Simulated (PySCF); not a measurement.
# C5H9NO2: the cost of one run

The runs use PySCF 2.14.0, with density-fitted response routines of our own; the level of theory stands in each step. All values are computed, except where a source is named. Atoms count from 0, in the outputs and in this text.

### 1 The molecule as given

17 atoms, charge 0, multiplicity 1; geometry from: GFN2-xTB. The atoms were then displaced at random by about 0.01 Å, so the start is not that level's minimum.

Bonds of the start (Å): O0–N1 1.18, N1–O2 1.19, N1–C3 1.45, C3–C4 1.57, C4–C5 1.53, C5–C6 1.52, C6–C7 1.54, C7–C3 1.55, C3–H8 1.09, C4–H9 1.10, C4–H10 1.07, C5–H11 1.08, C5–H12 1.10, C6–H13 1.11, C6–H14 1.10, C7–H15 1.10, C7–H16 1.09.

### 2 Relaxing the molecule at PBE0-D3(BJ)/def2-SVP

The job: settings as JSON, then the geometry in Å.

```
{"job": {"xc": "PBE0", "basis": "def2-SVP", "d3": "d3bj", "grid": 1, "shake": 0.01, "kind": "geom"}, "charge": 0, "multiplicity": 1}
O      1.565420     1.131940    -1.409060
N      1.896210     0.513600    -0.456960
O      3.014890     0.152540    -0.252260
C      0.913820     0.086410     0.524710
C      0.257120    -1.225760    -0.022670
C     -1.009540    -0.748240    -0.726630
C     -1.526270     0.322100     0.216750
C     -0.258260     1.092920     0.629300
H      1.418740    -0.074860     1.481740
H     -0.000450    -1.867220     0.837950
H      0.936730    -1.766180    -0.652400
H     -0.745140    -0.310310    -1.681420
H     -1.741640    -1.553420    -0.895050
H     -2.283920     0.976670    -0.251490
H     -2.006420    -0.151640     1.086720
H     -0.355160     1.514480     1.645610
H     -0.092630     1.918810    -0.064660
```

Command:

```bash
$ OMP_NUM_THREADS=1 python probes_run.py task.json out
```

The driver reads the jobs from task.json and runs them one after another.

**Question.** How long does this first job take on 1 thread of AMD EPYC 7B13, shared host, and how much memory does it need?

About 70 s, with a peak of 0.73 GiB.
